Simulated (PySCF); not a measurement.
# C2H5BrSi: core binding energies at several levels of theory

Aim: compute the core binding energies of C2H5BrSi (`Br[SiH]1CC1`) at several levels, and see how far they spread and what each costs.

The runs use PySCF 2.14.0, with density-fitted response routines of our own; the level of theory stands in each step. All values are computed, except where a source is named. Atoms count from 0, in the outputs and in this text.

## (1) The starting structure

9 atoms, charge 0, multiplicity 1; geometry from: GFN2-xTB. The atoms were then displaced at random by about 0.01 Å, so the start is not that level's minimum.

Bonds of the start (Å): Br0–Si1 2.24, Si1–C2 1.89, C2–C3 1.55, C3–Si1 1.84, Si1–H4 1.43, C2–H5 1.07, C2–H6 1.07, C3–H7 1.09, C3–H8 1.06.

## (2) Geometry optimisation at PBE0-D3(BJ)/def2-SVP

What the job is given:

```
{"job": {"xc": "PBE0", "basis": "def2-SVP", "d3": "d3bj", "grid": 1, "shake": 0.01, "kind": "geom"}, "charge": 0, "multiplicity": 1}
Br     2.676410    -0.087390    -1.014550
Si     0.986740     0.010450     0.448890
C     -0.637770    -0.776280    -0.098740
C     -0.576720     0.775260    -0.157120
H      1.509500     0.063440     1.782720
H     -1.288100    -1.204720     0.637900
H     -0.677630    -1.286140    -1.041070
H     -1.258420     1.277990     0.532060
H     -0.676200     1.210240    -1.123810
```

On the command line:

```
$ OMP_NUM_THREADS=1 python probes_run.py task.json out
```

The driver reads the jobs from task.json and runs them one after another.

Output:

```text
step   0  E = -2941.90187915  max force = 0.031369
step   1  E = -2941.90393760  max force = 0.014187
step   2  E = -2941.90551801  max force = 0.003770
step   3  E = -2941.90577777  max force = 0.002106
step   4  E = -2941.90586763  max force = 0.001349
step   5  E = -2941.90589680  max force = 0.001208
step   6  E = -2941.90591998  max force = 0.000928
step   7  E = -2941.90593473  max force = 0.000725
step   8  E = -2941.90594386  max force = 0.000553
step   9  E = -2941.90594627  max force = 0.000519
optimisation converged
```

It took 31 s on 1 thread of Arm Neoverse V2, shared host; peak memory 0.42 GiB.

Along the way:

```csv
step,energy from step 0 (eV),largest force component (eV/Å)
0,0.0000,1.6131
1,-0.0560,0.7295
2,-0.0990,0.1939
3,-0.1061,0.1083
4,-0.1085,0.0694
5,-0.1093,0.0621
6,-0.1100,0.0477
7,-0.1104,0.0373
8,-0.1106,0.0284
9,-0.1107,0.0267
```

Close pairs (by a distance rule), those that changed most:

| bond | before (Å) | after (Å) | change (Å) |
| --- | --- | --- | --- |
| Si1–H4 | 1.434 | 1.480 | +0.046 |
| Si1–C2 | 1.886 | 1.846 | -0.041 |
| C3–H8 | 1.065 | 1.096 | +0.031 |
| C2–H5 | 1.072 | 1.096 | +0.024 |
| Br0–Si1 | 2.237 | 2.213 | -0.024 |
| C2–H6 | 1.072 | 1.096 | +0.023 |
| C3–H7 | 1.092 | 1.096 | +0.004 |
| Si1–C3 | 1.843 | 1.846 | +0.003 |

The final coordinates are the input of the step that follows.

```csv
at the end point,value
point group (found at 0.08 Å tolerance),Cs
"rotational constants (GHz, main isotopes)","11.232, 1.684, 1.667"
dipole moment (D),1.34
```

## (3) Core-electron binding energies: SCAN, X2C

What the job is given:

```
{"job": {"kind": "xps"}, "charge": 0, "multiplicity": 1}
Br     2.284679     1.363609    -1.080703
Si     0.815362     0.563618     0.368631
C     -0.089358    -0.992560    -0.038950
C     -0.930770     0.306362    -0.171403
H      1.162681     0.932411     1.759167
H     -0.368764    -1.683835     0.764424
H      0.145662    -1.512024    -0.974571
H     -1.745368     0.445130     0.548838
H     -1.219646     0.593526    -1.188601
```

Method: delta-SCF UKS SCAN, pcX-2 on the ionised atom, pcseg-1 elsewhere, spin-free X2C.

Output:

```text
ground state, core basis on atom 1 (Si), 140 functions
  cycle   1  E = -2967.90966820  |g| = 5.05e-01
  cycle   2  E = -2967.75277545  |g| = 8.66e-01
  cycle   3  E = -2967.97794045  |g| = 8.30e-02
  cycle   4  E = -2967.98028278  |g| = 2.67e-02
  cycle   5  E = -2967.98047126  |g| = 1.09e-02
  cycle   6  E = -2967.98051291  |g| = 3.61e-03
  cycle   7  E = -2967.98052033  |g| = 6.16e-04
  cycle   8  E = -2967.98051760  |g| = 1.58e-04
  E(ground) = -2968.11994749 Eh
hole in Si 1s of atom 1
  cycle   1  E = -2899.02395336  |g| = 4.35e+00
  cycle   2  E = -2898.72087559  |g| = 2.34e+00
  cycle   3  E = -2899.24941244  |g| = 1.09e+00
  cycle   4  E = -2899.99580811  |g| = 3.93e-01
  cycle   5  E = -2900.08510815  |g| = 1.18e-01
  cycle   6  E = -2900.08926617  |g| = 7.80e-02
  cycle   7  E = -2900.09285608  |g| = 1.47e-02
  cycle   8  E = -2900.09302165  |g| = 3.66e-03
  cycle   9  E = -2900.09302799  |g| = 9.88e-04
  cycle  10  E = -2900.09303162  |g| = 4.47e-04
  E(ion) = -2900.23823541 Eh   <S^2> = 0.7532   hole on atom = 1.000   binding energy = 1847.155 eV
hole in Si 2p of atom 1
  cycle   1  E = -2963.68266194  |g| = 1.24e+00
  cycle   2  E = -2963.22152616  |g| = 1.37e+00
  cycle   3  E = -2963.89189372  |g| = 4.24e-01
  cycle   4  E = -2964.00887818  |g| = 1.12e-01
  cycle   5  E = -2964.01571221  |g| = 4.27e-02
  cycle   6  E = -2964.01657907  |g| = 1.51e-02
  cycle   7  E = -2964.01670890  |g| = 5.04e-03
  cycle   8  E = -2964.01672845  |g| = 6.72e-04
  cycle   9  E = -2964.01672748  |g| = 2.92e-04
  E(ion) = -2964.16539711 Eh   <S^2> = 0.7520   hole on atom = 1.002   binding energy = 107.609 eV
  2p3/2 = 107.342 eV   2p1/2 = 107.969 eV
ground state, core basis on atom 2 (C), 129 functions
  cycle   1  E = -2967.88349551  |g| = 6.14e-02
  cycle   2  E = -2967.88332828  |g| = 3.46e-02
  cycle   3  E = -2967.88346841  |g| = 2.77e-02
  cycle   4  E = -2967.88369631  |g| = 4.89e-03
  cycle   5  E = -2967.88370716  |g| = 9.31e-04
  cycle   6  E = -2967.88370627  |g| = 1.65e-04
  E(ground) = -2968.06507208 Eh
hole in C 1s of atom 2
  cycle   1  E = -2956.63361192  |g| = 1.51e+00
  cycle   2  E = -2955.76836758  |g| = 1.93e+00
  cycle   3  E = -2957.16004469  |g| = 3.52e-01
  cycle   4  E = -2957.20358070  |g| = 1.52e-01
  cycle   5  E = -2957.21653230  |g| = 5.84e-02
  cycle   6  E = -2957.21864510  |g| = 8.98e-03
  cycle   7  E = -2957.21870082  |g| = 5.43e-03
  cycle   8  E = -2957.21871820  |g| = 2.33e-03
  cycle   9  E = -2957.21872641  |g| = 1.09e-03
  cycle  10  E = -2957.21872678  |g| = 2.60e-04
  E(ion) = -2957.39835510 Eh   <S^2> = 0.7729   hole on atom = 1.000   binding energy = 290.256 eV
```

It took 8.9 s on 1 thread of Arm Neoverse V2, shared host; peak memory 0.43 GiB.

Binding energies by hole, beside the orbital energy of the ground state; the difference holds orbital relaxation and, for a density functional, its self-interaction error:

| hole | stands for | environment | ΔSCF (eV; 2p as the shell's mean) | −ε (eV) | ⟨S²⟩ |
| --- | --- | --- | --- | --- | --- |
| Si1s on Si1 | Si1 | silicon bonded to 2 C, Br, H, in a 3-membered ring | 1847.16 | 1794.2 | 0.753 |
| Si2p on Si1 | Si1 | silicon bonded to 2 C, Br, H, in a 3-membered ring | 107.55 | 97.0 | 0.752 |
| C1s on C2 | C2, C3 | three-membered-ring carbon | 290.26 | 273.8 | 0.773 |

Each hole run stands for the others of its class of like atoms.

With the spin-orbit splitting: Si1 2p3/2 107.34, 2p1/2 107.97 eV. The table gives each 2p level as the mean over the whole 2p shell (two parts 2p3/2, one part 2p1/2), which differs a little from the single hole in the log.

## (4) Core holes by ΔSCF: B3LYP, X2C

The job, as its differences from that of step 3:

```diff
@@ -1,2 +1,2 @@
-{"job": {"kind": "xps"}, "charge": 0, "multiplicity": 1}
+{"job": {"kind": "xps", "xc": "B3LYP"}, "charge": 0, "multiplicity": 1}
 Br     2.284679     1.363609    -1.080703
```

Level: delta-SCF UKS B3LYP, pcX-2 on the ionised atom, pcseg-1 elsewhere, spin-free X2C.

Output:

```text
ground state, core basis on atom 1 (Si), 140 functions
  cycle   1  E = -2968.02082611  |g| = 4.26e-01
  cycle   2  E = -2967.95871616  |g| = 6.31e-01
  cycle   3  E = -2968.06999923  |g| = 5.42e-02
  cycle   4  E = -2968.07081858  |g| = 1.96e-02
  cycle   5  E = -2968.07092361  |g| = 5.99e-03
  cycle   6  E = -2968.07093444  |g| = 1.21e-03
  cycle   7  E = -2968.07093620  |g| = 1.33e-04
  E(ground) = -2968.07472396 Eh
hole in Si 1s of atom 1
  cycle   1  E = -2899.15263917  |g| = 4.39e+00
  cycle   2  E = -2899.08772334  |g| = 2.23e+00
  cycle   3  E = -2899.66183956  |g| = 9.41e-01
  cycle   4  E = -2900.16705792  |g| = 3.46e-01
  cycle   5  E = -2900.23821425  |g| = 6.95e-02
  cycle   6  E = -2900.23982200  |g| = 4.01e-02
  cycle   7  E = -2900.24068877  |g| = 7.94e-03
  cycle   8  E = -2900.24073180  |g| = 9.02e-04
  cycle   9  E = -2900.24073256  |g| = 2.67e-04
  E(ion) = -2900.24458587 Eh   <S^2> = 0.7522   hole on atom = 1.000   binding energy = 1845.752 eV
hole in Si 2p of atom 1
  cycle   1  E = -2963.78125873  |g| = 1.24e+00
  cycle   2  E = -2963.49872547  |g| = 1.25e+00
  cycle   3  E = -2964.04357125  |g| = 3.37e-01
  cycle   4  E = -2964.11490301  |g| = 8.40e-02
  cycle   5  E = -2964.11875221  |g| = 2.58e-02
  cycle   6  E = -2964.11908081  |g| = 7.79e-03
  cycle   7  E = -2964.11911638  |g| = 1.30e-03
  cycle   8  E = -2964.11912041  |g| = 3.11e-04
  E(ion) = -2964.12293651 Eh   <S^2> = 0.7526   hole on atom = 1.002   binding energy = 107.534 eV
  2p3/2 = 107.267 eV   2p1/2 = 107.890 eV
ground state, core basis on atom 2 (C), 129 functions
  cycle   1  E = -2968.00153595  |g| = 4.49e-02
  cycle   2  E = -2968.00149639  |g| = 2.32e-02
  cycle   3  E = -2968.00159350  |g| = 1.53e-02
  cycle   4  E = -2968.00166196  |g| = 2.07e-03
  cycle   5  E = -2968.00166252  |g| = 4.70e-04
  E(ground) = -2968.00561302 Eh
hole in C 1s of atom 2
  cycle   1  E = -2956.75626437  |g| = 1.52e+00
  cycle   2  E = -2956.06365520  |g| = 1.86e+00
  cycle   3  E = -2957.29809268  |g| = 2.79e-01
  cycle   4  E = -2957.32797256  |g| = 9.47e-02
  cycle   5  E = -2957.33286797  |g| = 3.21e-02
  cycle   6  E = -2957.33352164  |g| = 3.80e-03
  cycle   7  E = -2957.33353230  |g| = 1.78e-03
  cycle   8  E = -2957.33353497  |g| = 9.69e-04
  cycle   9  E = -2957.33353526  |g| = 3.52e-04
  E(ion) = -2957.33750840 Eh   <S^2> = 0.7616   hole on atom = 1.000   binding energy = 290.294 eV
```

It took 12 s on 1 thread of Arm Neoverse V2, shared host; peak memory 0.51 GiB.

Binding energies by hole, beside the orbital energy of the ground state; the difference holds orbital relaxation and, for a density functional, its self-interaction error:

```
       hole  stands for                                         environment  ΔSCF (eV; 2p as the shell's mean)  −ε (eV)   ⟨S²⟩
Si1s on Si1         Si1  silicon bonded to 2 C, Br, H, in a 3-membered ring                            1845.75   1803.7  0.752
Si2p on Si1         Si1  silicon bonded to 2 C, Br, H, in a 3-membered ring                             107.47     99.6  0.753
  C1s on C2      C2, C3                          three-membered-ring carbon                             290.29    277.1  0.762
```

Each hole run stands for the others of its class of like atoms.

With the spin-orbit splitting: Si1 2p3/2 107.27, 2p1/2 107.89 eV. The table gives each 2p level as the mean over the whole 2p shell (two parts 2p3/2, one part 2p1/2), which differs a little from the single hole in the log.

## (5) X-ray photoelectron lines: PBE0, X2C

The job, as its differences from that of step 4:

```diff
@@ -1,2 +1,2 @@
-{"job": {"kind": "xps", "xc": "B3LYP"}, "charge": 0, "multiplicity": 1}
+{"job": {"kind": "xps", "xc": "PBE0"}, "charge": 0, "multiplicity": 1}
 Br     2.284679     1.363609    -1.080703
```

With the program's defaults for keys left out, this is: delta-SCF UKS PBE0, pcX-2 on the ionised atom, pcseg-1 elsewhere, spin-free X2C.

Output:

```text
ground state, core basis on atom 1 (Si), 140 functions
  cycle   1  E = -2967.46020369  |g| = 3.72e-01
  cycle   2  E = -2967.42991765  |g| = 4.94e-01
  cycle   3  E = -2967.49746411  |g| = 4.34e-02
  cycle   4  E = -2967.49797513  |g| = 1.58e-02
  cycle   5  E = -2967.49804672  |g| = 4.46e-03
  cycle   6  E = -2967.49805189  |g| = 8.53e-04
  cycle   7  E = -2967.49805318  |g| = 1.02e-04
  E(ground) = -2967.50107188 Eh
hole in Si 1s of atom 1
  cycle   1  E = -2898.60937796  |g| = 4.39e+00
  cycle   2  E = -2898.72380965  |g| = 2.07e+00
  cycle   3  E = -2899.24222362  |g| = 8.41e-01
  cycle   4  E = -2899.64517982  |g| = 2.88e-01
  cycle   5  E = -2899.69523290  |g| = 5.22e-02
  cycle   6  E = -2899.69618052  |g| = 2.88e-02
  cycle   7  E = -2899.69662638  |g| = 5.30e-03
  cycle   8  E = -2899.69664566  |g| = 6.64e-04
  cycle   9  E = -2899.69664529  |g| = 2.45e-04
  E(ion) = -2899.69973497 Eh   <S^2> = 0.7523   hole on atom = 1.000   binding energy = 1844.968 eV
hole in Si 2p of atom 1
  cycle   1  E = -2963.22024885  |g| = 1.23e+00
  cycle   2  E = -2963.03503245  |g| = 1.15e+00
  cycle   3  E = -2963.49489527  |g| = 3.06e-01
  cycle   4  E = -2963.55393456  |g| = 6.95e-02
  cycle   5  E = -2963.55656716  |g| = 2.12e-02
  cycle   6  E = -2963.55678948  |g| = 6.08e-03
  cycle   7  E = -2963.55681125  |g| = 1.09e-03
  cycle   8  E = -2963.55681210  |g| = 3.29e-04
  E(ion) = -2963.55986569 Eh   <S^2> = 0.7532   hole on atom = 1.002   binding energy = 107.246 eV
  2p3/2 = 106.983 eV   2p1/2 = 107.602 eV
ground state, core basis on atom 2 (C), 129 functions
  cycle   1  E = -2967.42955564  |g| = 5.90e-02
  cycle   2  E = -2967.42954596  |g| = 1.70e-02
  cycle   3  E = -2967.42955076  |g| = 1.67e-02
  cycle   4  E = -2967.42963100  |g| = 1.54e-03
  cycle   5  E = -2967.42963194  |g| = 3.14e-04
  E(ground) = -2967.43285290 Eh
hole in C 1s of atom 2
  cycle   1  E = -2956.20178629  |g| = 1.52e+00
  cycle   2  E = -2955.66886859  |g| = 1.73e+00
  cycle   3  E = -2956.74629879  |g| = 2.67e-01
  cycle   4  E = -2956.77511315  |g| = 7.59e-02
  cycle   5  E = -2956.77814550  |g| = 2.66e-02
  cycle   6  E = -2956.77858647  |g| = 3.50e-03
  cycle   7  E = -2956.77859903  |g| = 1.60e-03
  cycle   8  E = -2956.77860296  |g| = 8.44e-04
  cycle   9  E = -2956.77860251  |g| = 3.75e-04
  E(ion) = -2956.78186636 Eh   <S^2> = 0.7656   hole on atom = 1.000   binding energy = 289.828 eV
```

Run time: 12 s. Hardware: 1 thread of Arm Neoverse V2, shared host; peak memory 0.51 GiB.

Binding energies by hole, beside the orbital energy of the ground state; the difference holds orbital relaxation and, for a density functional, its self-interaction error:

```csv
hole,stands for,environment,ΔSCF (eV; 2p as the shell's mean),−ε (eV),⟨S²⟩
Si1s on Si1,Si1,"silicon bonded to 2 C, Br, H, in a 3-membered ring",1844.97,1807.5,0.752
Si2p on Si1,Si1,"silicon bonded to 2 C, Br, H, in a 3-membered ring",107.19,100.4,0.753
C1s on C2,"C2, C3",three-membered-ring carbon,289.83,278.6,0.766
```

Each hole run stands for the others of its class of like atoms.

With the spin-orbit splitting: Si1 2p3/2 106.98, 2p1/2 107.60 eV. The table gives each 2p level as the mean over the whole 2p shell (two parts 2p3/2, one part 2p1/2), which differs a little from the single hole in the log.

## (6) X-ray photoelectron lines: PBE, X2C

The job, as its differences from that of step 5:

```diff
@@ -1,2 +1,2 @@
-{"job": {"kind": "xps", "xc": "PBE0"}, "charge": 0, "multiplicity": 1}
+{"job": {"kind": "xps", "xc": "PBE"}, "charge": 0, "multiplicity": 1}
 Br     2.284679     1.363609    -1.080703
```

Method: delta-SCF UKS PBE, pcX-2 on the ionised atom, pcseg-1 elsewhere, spin-free X2C.

Output:

```text
ground state, core basis on atom 1 (Si), 140 functions
  cycle   1  E = -2967.30428091  |g| = 5.15e-01
  cycle   2  E = -2967.06486264  |g| = 1.02e+00
  cycle   3  E = -2967.37465274  |g| = 1.05e-01
  cycle   4  E = -2967.37836637  |g| = 3.22e-02
  cycle   5  E = -2967.37862674  |g| = 1.44e-02
  cycle   6  E = -2967.37870362  |g| = 3.27e-03
  cycle   7  E = -2967.37870467  |g| = 4.27e-04
  E(ground) = -2967.38289202 Eh
hole in Si 1s of atom 1
  cycle   1  E = -2898.52659586  |g| = 4.42e+00
  cycle   2  E = -2897.81669745  |g| = 2.63e+00
  cycle   3  E = -2898.45443718  |g| = 1.26e+00
  cycle   4  E = -2899.43792623  |g| = 5.47e-01
  cycle   5  E = -2899.59947128  |g| = 2.00e-01
  cycle   6  E = -2899.61398257  |g| = 1.16e-01
  cycle   7  E = -2899.62161179  |g| = 2.51e-02
  cycle   8  E = -2899.62209043  |g| = 4.39e-03
  cycle   9  E = -2899.62209927  |g| = 1.32e-03
  cycle  10  E = -2899.62209716  |g| = 2.63e-04
  E(ion) = -2899.62637778 Eh   <S^2> = 0.7517   hole on atom = 1.000   binding energy = 1843.749 eV
hole in Si 2p of atom 1
  cycle   1  E = -2963.11282037  |g| = 1.24e+00
  cycle   2  E = -2962.39176674  |g| = 1.59e+00
  cycle   3  E = -2963.28985198  |g| = 4.80e-01
  cycle   4  E = -2963.43800470  |g| = 1.49e-01
  cycle   5  E = -2963.45002773  |g| = 5.53e-02
  cycle   6  E = -2963.45149500  |g| = 2.00e-02
  cycle   7  E = -2963.45172988  |g| = 4.39e-03
  cycle   8  E = -2963.45174381  |g| = 7.42e-04
  cycle   9  E = -2963.45174572  |g| = 2.09e-04
  E(ion) = -2963.45597692 Eh   <S^2> = 0.7519   hole on atom = 1.002   binding energy = 106.857 eV
  2p3/2 = 106.577 eV   2p1/2 = 107.206 eV
ground state, core basis on atom 2 (C), 129 functions
  cycle   1  E = -2967.30924103  |g| = 7.44e-02
  cycle   2  E = -2967.30905712  |g| = 3.29e-02
  cycle   3  E = -2967.30900705  |g| = 3.55e-02
  cycle   4  E = -2967.30939969  |g| = 3.87e-03
  cycle   5  E = -2967.30940039  |g| = 1.11e-03
  cycle   6  E = -2967.30940222  |g| = 2.55e-04
  E(ground) = -2967.31383532 Eh
hole in C 1s of atom 2
  cycle   1  E = -2956.09387524  |g| = 1.53e+00
  cycle   2  E = -2954.80267756  |g| = 2.19e+00
  cycle   3  E = -2956.59598528  |g| = 3.79e-01
  cycle   4  E = -2956.63020709  |g| = 2.46e-01
  cycle   5  E = -2956.66821791  |g| = 7.23e-02
  cycle   6  E = -2956.67148652  |g| = 1.13e-02
  cycle   7  E = -2956.67154573  |g| = 6.06e-03
  cycle   8  E = -2956.67156444  |g| = 1.32e-03
  cycle   9  E = -2956.67156388  |g| = 2.92e-04
  E(ion) = -2956.67603461 Eh   <S^2> = 0.7624   hole on atom = 1.000   binding energy = 289.469 eV
```

It took 5.8 s on 1 thread of Arm Neoverse V2, shared host; peak memory 0.51 GiB.

The holes in one table. −ε is the ground-state orbital energy:

| hole | stands for | environment | ΔSCF (eV; 2p as the shell's mean) | −ε (eV) | ⟨S²⟩ |
| --- | --- | --- | --- | --- | --- |
| Si1s on Si1 | Si1 | silicon bonded to 2 C, Br, H, in a 3-membered ring | 1843.75 | 1784.3 | 0.752 |
| Si2p on Si1 | Si1 | silicon bonded to 2 C, Br, H, in a 3-membered ring | 106.79 | 94.8 | 0.752 |
| C1s on C2 | C2, C3 | three-membered-ring carbon | 289.47 | 269.3 | 0.762 |

Each hole run stands for the others of its class of like atoms.

With the spin-orbit splitting: Si1 2p3/2 106.58, 2p1/2 107.21 eV. The table gives each 2p level as the mean over the whole 2p shell (two parts 2p3/2, one part 2p1/2), which differs a little from the single hole in the log.

## (7) Core-electron binding energies: HF, X2C

The job, as its differences from that of step 6:

```diff
@@ -1,2 +1,2 @@
-{"job": {"kind": "xps", "xc": "PBE"}, "charge": 0, "multiplicity": 1}
+{"job": {"kind": "xps", "xc": "HF"}, "charge": 0, "multiplicity": 1}
 Br     2.284679     1.363609    -1.080703
```

Level: delta-SCF UKS HF, pcX-2 on the ionised atom, pcseg-1 elsewhere, spin-free X2C.

Output:

```text
ground state, core basis on atom 1 (Si), 140 functions
  cycle   1  E = -2965.04854579  |g| = 3.42e-01
  cycle   2  E = -2965.09067663  |g| = 1.29e-01
  cycle   3  E = -2965.09589225  |g| = 4.23e-02
  cycle   4  E = -2965.09658931  |g| = 6.19e-03
  cycle   5  E = -2965.09660418  |g| = 1.94e-03
  cycle   6  E = -2965.09660604  |g| = 6.30e-04
  cycle   7  E = -2965.09660628  |g| = 1.74e-04
  E(ground) = -2965.09660628 Eh
hole in Si 1s of atom 1
  cycle   1  E = -2896.11640508  |g| = 4.32e+00
  cycle   2  E = -2897.00888119  |g| = 1.08e+00
  cycle   3  E = -2897.16408465  |g| = 1.71e-01
  cycle   4  E = -2897.17804679  |g| = 4.90e-02
  cycle   5  E = -2897.17948762  |g| = 7.45e-03
  cycle   6  E = -2897.17959658  |g| = 3.75e-03
  cycle   7  E = -2897.17962842  |g| = 2.42e-03
  cycle   8  E = -2897.17964804  |g| = 1.53e-03
  cycle   9  E = -2897.17966018  |g| = 7.90e-04
  cycle  10  E = -2897.17966364  |g| = 2.76e-04
  E(ion) = -2897.17966364 Eh   <S^2> = 0.7581   hole on atom = 1.000   binding energy = 1848.114 eV
hole in Si 2p of atom 1
  cycle   1  E = -2960.82945745  |g| = 1.21e+00
  cycle   2  E = -2961.08591386  |g| = 4.87e-01
  cycle   3  E = -2961.15698033  |g| = 6.83e-02
  cycle   4  E = -2961.15988196  |g| = 2.12e-02
  cycle   5  E = -2961.16031427  |g| = 7.43e-03
  cycle   6  E = -2961.16046130  |g| = 5.68e-03
  cycle   7  E = -2961.16046997  |g| = 3.20e-03
  cycle   8  E = -2961.16049376  |g| = 1.71e-03
  cycle   9  E = -2961.16050356  |g| = 8.04e-04
  cycle  10  E = -2961.16050616  |g| = 3.76e-04
  E(ion) = -2961.16050616 Eh   <S^2> = 0.7651   hole on atom = 1.002   binding energy = 107.107 eV
  2p3/2 = 106.894 eV   2p1/2 = 107.488 eV
ground state, core basis on atom 2 (C), 129 functions
  cycle   1  E = -2965.02744501  |g| = 2.90e-02
  cycle   2  E = -2965.02757325  |g| = 5.29e-03
  cycle   3  E = -2965.02758277  |g| = 2.35e-03
  cycle   4  E = -2965.02758467  |g| = 5.52e-04
  cycle   5  E = -2965.02758489  |g| = 1.32e-04
  E(ground) = -2965.02758489 Eh
hole in C 1s of atom 2
  cycle   1  E = -2953.79280859  |g| = 1.50e+00
  cycle   2  E = -2954.11982407  |g| = 8.53e-01
  cycle   3  E = -2954.36465186  |g| = 1.10e-01
  cycle   4  E = -2954.37022137  |g| = 2.27e-02
  cycle   5  E = -2954.37094004  |g| = 1.43e-02
  cycle   6  E = -2954.37136818  |g| = 7.80e-03
  cycle   7  E = -2954.37153388  |g| = 2.70e-03
  cycle   8  E = -2954.37155300  |g| = 7.27e-04
  cycle   9  E = -2954.37155415  |g| = 2.85e-04
  E(ion) = -2954.37155415 Eh   <S^2> = 0.7945   hole on atom = 1.000   binding energy = 289.965 eV
```

Wall time 8.1 s (1 thread of Arm Neoverse V2, shared host); peak memory 0.51 GiB.

The holes in one table. −ε is the ground-state orbital energy:

| hole | stands for | environment | ΔSCF (eV; 2p as the shell's mean) | −ε (eV) | ⟨S²⟩ |
| --- | --- | --- | --- | --- | --- |
| Si1s on Si1 | Si1 | silicon bonded to 2 C, Br, H, in a 3-membered ring | 1848.11 | 1877.1 | 0.758 |
| Si2p on Si1 | Si1 | silicon bonded to 2 C, Br, H, in a 3-membered ring | 107.09 | 116.1 | 0.765 |
| C1s on C2 | C2, C3 | three-membered-ring carbon | 289.97 | 305.7 | 0.795 |

Each hole run stands for the others of its class of like atoms.

With the spin-orbit splitting: Si1 2p3/2 106.89, 2p1/2 107.49 eV. The table gives each 2p level as the mean over the whole 2p shell (two parts 2p3/2, one part 2p1/2), which differs a little from the single hole in the log.

(Continued in part 2 of 2.)
